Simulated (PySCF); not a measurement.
# C₆H₁₀OSi: runs on many settings

Which settings matter for C₆H₁₀OSi (`CC#C[C@H]1CO[SiH2]C1`)?

The runs use PySCF 2.14.0, with density-fitted response routines of our own; the level of theory stands in each step. All values are computed, except where a source is named. Atoms count from 0, in the outputs and in this text.

## Step 1: The molecule as given

18 atoms, charge 0, multiplicity 1; geometry from: GFN2-xTB.

Bonds of the start (Å): C0–C1 1.45, C1–C2 1.20, C2–C3 1.45, C3–C4 1.54, C4–O5 1.41, O5–Si6 1.64, Si6–C7 1.91, C7–C3 1.54, C0–H8 1.09, C0–H9 1.09, C0–H10 1.09, C3–H11 1.10, C4–H12 1.10, C4–H13 1.09, Si6–H14 1.46, Si6–H15 1.46, C7–H16 1.09, C7–H17 1.09.

## Step 2: Shielding tensors: PBE0/pcSseg-1

Job settings and geometry (Å):

```
{"job": {"kind": "nmr", "xc": "PBE0", "basis": "pcSseg-1"}, "charge": 0, "multiplicity": 1}
C      3.544244    -0.585025     0.272962
C      2.190100    -0.290560    -0.144254
C      1.072250    -0.050122    -0.505041
C     -0.290940     0.253028    -0.889546
C     -1.134395    -1.025188    -1.043782
O     -2.498536    -0.687921    -1.008388
Si    -2.840155     0.699280    -0.211662
C     -1.017860     1.130729     0.141755
H      3.949959     0.251937     0.841034
H      4.175401    -0.758497    -0.598388
H      3.554574    -1.476077     0.900422
H     -0.287094     0.773849    -1.854552
H     -0.915172    -1.719263    -0.224043
H     -0.930721    -1.531238    -1.991495
H     -3.509705     1.605435    -1.138786
H     -3.603416     0.415411     0.999333
H     -0.729677     0.825331     1.149005
H     -0.737616     2.175210     0.029007
```

Level: GIAO PBE0/pcSseg-1 NMR shielding, non-relativistic, gas phase.

On the command line:

```bash
OMP_NUM_THREADS=1 python probes_run.py task.json out
```

The driver reads the jobs from task.json and runs them one after another.

The log of the run:

```text
coarse grid: 15432 points
cycle   1  E = -598.6376219429  dE =  1.144e+00  |g| = 7.264e-01  |ddm| = 4.318e+00
cycle   2  E = -598.5353412510  dE =  1.023e-01  |g| = 1.047e+00  |ddm| = 2.051e+00
cycle   3  E = -598.7404779239  dE = -2.051e-01  |g| = 1.248e-01  |ddm| = 1.391e+00
cycle   4  E = -598.7434364003  dE = -2.958e-03  |g| = 3.749e-02  |ddm| = 1.891e-01
cycle   5  E = -598.7437739661  dE = -3.376e-04  |g| = 1.121e-02  |ddm| = 6.044e-02
cycle   6  E = -598.7437942844  dE = -2.032e-05  |g| = 6.609e-03  |ddm| = 1.495e-02
cycle   7  E = -598.7438045598  dE = -1.028e-05  |g| = 1.545e-03  |ddm| = 5.824e-03
cycle   8  E = -598.7438051290  dE = -5.692e-07  |g| = 2.057e-04  |ddm| = 1.470e-03
final grid: 144104 points
cycle   9  E = -598.8036950707  dE = -3.157e-05  |g| = 1.058e-02  |ddm| = 5.431e-02
cycle  10  E = -598.8036732792  dE =  2.179e-05  |g| = 1.518e-02  |ddm| = 2.869e-02
cycle  11  E = -598.8037175538  dE = -4.427e-05  |g| = 1.689e-03  |ddm| = 1.769e-02
cycle  12  E = -598.8037181456  dE = -5.918e-07  |g| = 4.258e-04  |ddm| = 1.768e-03
cycle  13  E = -598.8037181782  dE = -3.262e-08  |g| = 2.149e-04  |ddm| = 4.774e-04
cycle  14  E = -598.8037181890  dE = -1.082e-08  |g| = 3.787e-05  |ddm| = 2.165e-04
cycle  15  E = -598.8037181893  dE = -3.024e-10  |g| = 1.114e-05  |ddm| = 5.364e-05
converged SCF energy = -598.8037181893

GIAO shielding tensors (ppm)
atom      isotropic    diamagn.    paramagn.     s11        s22        s33       span
  0 C      182.141     254.128     -71.988    174.596    175.020    196.806     22.210
  1 C      101.868     269.076    -167.208     19.852     24.578    261.174    241.322
  2 C      100.819     258.105    -157.285      7.014     15.391    280.054    273.040
  3 C      154.936     256.082    -101.146    135.361    157.295    172.152     36.792
  4 C      109.653     248.225    -138.572     69.042    105.020    154.896     85.853
  5 O      302.935     395.159     -92.224    241.159    286.186    381.459    140.300
  6 Si     348.611     880.033    -531.423    286.567    337.310    421.956    135.389
  7 C      165.074     252.949     -87.874    140.623    160.760    193.840     53.216
  8 H       29.724      29.419       0.305     24.433     28.128     36.610     12.177
  9 H       29.710      27.399       2.311     24.431     27.877     36.822     12.392
 10 H       29.755      30.218      -0.463     24.375     28.229     36.659     12.283
 11 H       28.984      32.167      -3.183     24.741     27.373     34.838     10.097
 12 H       28.040      32.002      -3.962     22.787     28.213     33.119     10.332
 13 H       27.247      30.318      -3.071     22.374     27.569     31.796      9.422
 14 H       26.751      28.701      -1.951     23.139     24.155     32.958      9.819
 15 H       26.638      28.729      -2.090     23.431     24.040     32.445      9.014
 16 H       30.517      32.845      -2.328     26.093     29.418     36.041      9.948
 17 H       30.325      31.556      -1.231     26.527     27.724     36.725     10.198
```

It took 28 s on 1 thread of Arm Neoverse V1, shared host; peak memory 0.84 GiB.

The references, computed at this level on geometries of the same kind, shield at (ppm): 1H TMS 31.72, 13C TMS 186.9, 29Si TMS 349.2, 17O H2O 336.1. Their shielding less the atom's gives the shift. The references are single molecules in the gas phase, so shifts against H2O, NH3, PH3, H3PO4 or CFCl3 are not on the usual liquid scales and can be off by tens of ppm. Atoms listed in one row are averaged.

```csv
atoms,environment,σ (ppm),δ (ppm),δ scaled to CDCl3
C2,alkyne carbon,100.8,86.1,82.1
C1,alkyne carbon,101.9,85.1,81.1
C4,sp3 CH2 bonded to O,109.7,77.3,73.5
C3,propargylic sp3 CH,154.9,32.0,29.3
C7,sp3 CH2 bonded to Si,165.1,21.9,19.4
C0,propargylic methyl carbon,182.1,4.8,2.8
H15,"hydrogen on a silicon bonded to C, O, in a 5-membered ring",26.64,5.08,–
H14,"hydrogen on a silicon bonded to C, O, in a 5-membered ring",26.75,4.97,–
H13,hydrogen on an sp3 CH2 bonded to O,27.25,4.47,4.32
H12,hydrogen on an sp3 CH2 bonded to O,28.04,3.68,3.57
H11,hydrogen on a propargylic sp3 CH,28.98,2.73,2.68
"H8, H9, H10",hydrogen on a propargylic methyl carbon,29.73,1.99,1.98
H17,hydrogen on an sp3 CH2 bonded to Si,30.33,1.39,1.42
H16,hydrogen on an sp3 CH2 bonded to Si,30.52,1.20,1.24
O5,"oxygen bonded to C, Si, in a 5-membered ring",302.9,33.1,–
Si6,"silicon bonded to C, O, 2 H, in a 5-membered ring",348.6,0.5,–
```

The scaled column applies a straight-line fit of computed shieldings to shifts measured in CDCl3 (root-mean-square error 0.16 ppm for H, 1.9 ppm for C).

The run also stored atomic charges by several schemes (e):

```csv
atoms,Mulliken,IAO,Hirshfeld,ESP fit
C0,-0.19,-0.44,-0.10,-0.57
C1,-0.35,-0.06,-0.06,0.34
C2,0.12,-0.08,-0.06,-0.74
C3,-0.42,-0.13,-0.02,0.69
C4,0.20,-0.04,0.01,-0.21
O5,-0.63,-0.66,-0.24,-0.42
Si6,0.85,1.00,0.41,0.62
C7,-0.47,-0.55,-0.16,-0.59
```

Mayer bond orders: C0–C1 1.24, C1–C2 2.54, C2–C3 1.07, C3–C4 0.99, C4–O5 0.89, O5–Si6 0.98, Si6–C7 0.91, C7–C3 0.99.

Ring of atoms C3, C4, O5, Si6, C7: NICS(0) -6.4, NICS(1) -3.4, NICS(1)zz -3.7 ppm (means of both faces). The ring holds saturated atoms, so no π current runs round it: these values come from its σ bonds, any local π bonds and neighbouring rings, and say nothing of aromaticity.

## Step 3: Excited states and response: PBE0/def2-SVPD

Settings changed since step 2:

```diff
@@ -1,2 +1,2 @@
-{"job": {"kind": "nmr", "xc": "PBE0", "basis": "pcSseg-1"}, "charge": 0, "multiplicity": 1}
+{"job": {"kind": "uv", "xc": "PBE0", "basis": "def2-SVPD", "nstates": 6, "ntriplets": 2}, "charge": 0, "multiplicity": 1}
 C      3.544244    -0.585025     0.272962
```

Method: TDDFT PBE0/def2-SVPD, vertical, gas phase, core orbitals frozen in the response.

The log of the run:

```text
coarse grid: 15432 points
cycle   1  E = -598.3621498539  dE =  1.079e+00  |g| = 6.869e-01  |ddm| = 1.024e+01
cycle   2  E = -598.2513258946  dE =  1.108e-01  |g| = 1.027e+00  |ddm| = 3.546e+00
cycle   3  E = -598.4599274608  dE = -2.086e-01  |g| = 1.221e-01  |ddm| = 1.712e+00
cycle   4  E = -598.4629117188  dE = -2.984e-03  |g| = 3.850e-02  |ddm| = 4.143e-01
cycle   5  E = -598.4632977197  dE = -3.860e-04  |g| = 9.797e-03  |ddm| = 1.099e-01
cycle   6  E = -598.4633147376  dE = -1.702e-05  |g| = 5.484e-03  |ddm| = 3.456e-02
cycle   7  E = -598.4633218792  dE = -7.142e-06  |g| = 1.530e-03  |ddm| = 1.232e-02
final grid: 144104 points
cycle   8  E = -598.5523834464  dE = -3.267e-05  |g| = 1.033e-02  |ddm| = 1.546e-01
cycle   9  E = -598.5523586705  dE =  2.478e-05  |g| = 1.514e-02  |ddm| = 4.500e-02
cycle  10  E = -598.5524062455  dE = -4.757e-05  |g| = 1.750e-03  |ddm| = 2.553e-02
cycle  11  E = -598.5524069466  dE = -7.011e-07  |g| = 4.520e-04  |ddm| = 3.175e-03
cycle  12  E = -598.5524069897  dE = -4.310e-08  |g| = 1.939e-04  |ddm| = 1.200e-03
cycle  13  E = -598.5524069982  dE = -8.429e-09  |g| = 4.059e-05  |ddm| = 4.136e-04
cycle  14  E = -598.5524069985  dE = -3.708e-10  |g| = 1.153e-05  |ddm| = 1.530e-04
converged SCF energy = -598.5524069985

Static polarisability (au): isotropic 97.819, principal 76.745 81.030 135.683

Singlet excitations
state   eV       nm        f      main configurations
  1   6.4756    191.5   0.00533   H->L+1 0.46, H-1->L 0.10, H->L+6 0.09
  2   6.5974    187.9   0.01070   H->L 0.39, H->L+1 0.20, H-1->L+1 0.13
  3   6.6189    187.3   0.02052   H-1->L 0.27, H-1->L+4 0.18, H->L+1 0.16
  4   6.7652    183.3   0.04992   H-1->L+1 0.56, H->L 0.23
  5   6.8269    181.6   0.00255   H->L+2 0.38, H->L+4 0.16, H->L+6 0.10
  6   6.8819    180.2   0.00390   H-2->L 0.77

Triplet excitations (Tamm-Dancoff, eV): 5.4119 5.8942
```

It took 45 s on 1 thread of Arm Neoverse V1, shared host; peak memory 0.99 GiB.

The orbitals next to the gap, with their largest atomic shares:

```csv
orbital,eV,atoms
HOMO−3,-8.88,"C7 31 %, Si6 18 %, O5 16 %"
HOMO−2,-7.93,"O5 50 %, C4 12 %, Si6 11 %"
HOMO−1,-7.35,"C1 36 %, C2 35 %, C3 7 %"
HOMO,-7.23,"C1 33 %, C2 32 %, C7 8 %"
LUMO,0.36,"Si6 38 %, H15 13 %, H14 12 %"
LUMO+1,0.48,"Si6 18 %, C1 9 %, C2 8 %"
LUMO+2,0.87,"C0 29 %, C1 13 %, H9 11 %"
```

With each of the 6 states as a Gaussian band of 0.4 eV half-width at 1/e, the curve within the window shown has maxima at 185 nm (ε 3,600) L/(mol cm). Beyond the last state computed it falls off for lack of states. The curve at chosen wavelengths:

nm, ε (L/mol/cm) and a bar:
```
      173        995 ########
      175       1491 ############
      176       1768 ###############
      178       2340 ####################
      179       2615 ######################
      181       3095 ##########################
      182       3281 ############################
      184       3512 ##############################
      185       3550 ##############################
      187       3472 #############################
      188       3363 ############################
      190       3033 ##########################
      191       2827 ########################
      193       2370 ####################
      194       2133 ##################
      196       1675 ##############
      197       1461 ############
      199       1081 #########
      200        917 #######
      202        643 #####
      203        531 ####
      205        355 ##
      206        287 ##
      208        183 #
      209        145 
      211         89
```

Ground-state properties from the same run:

```csv
property,computed
dipole moment (D),1.81
polarisability (Å³),14.50
HOMO–LUMO gap (eV),7.59
−ε(HOMO) (eV),7.23
```

(Continued in part 2 of 3.)
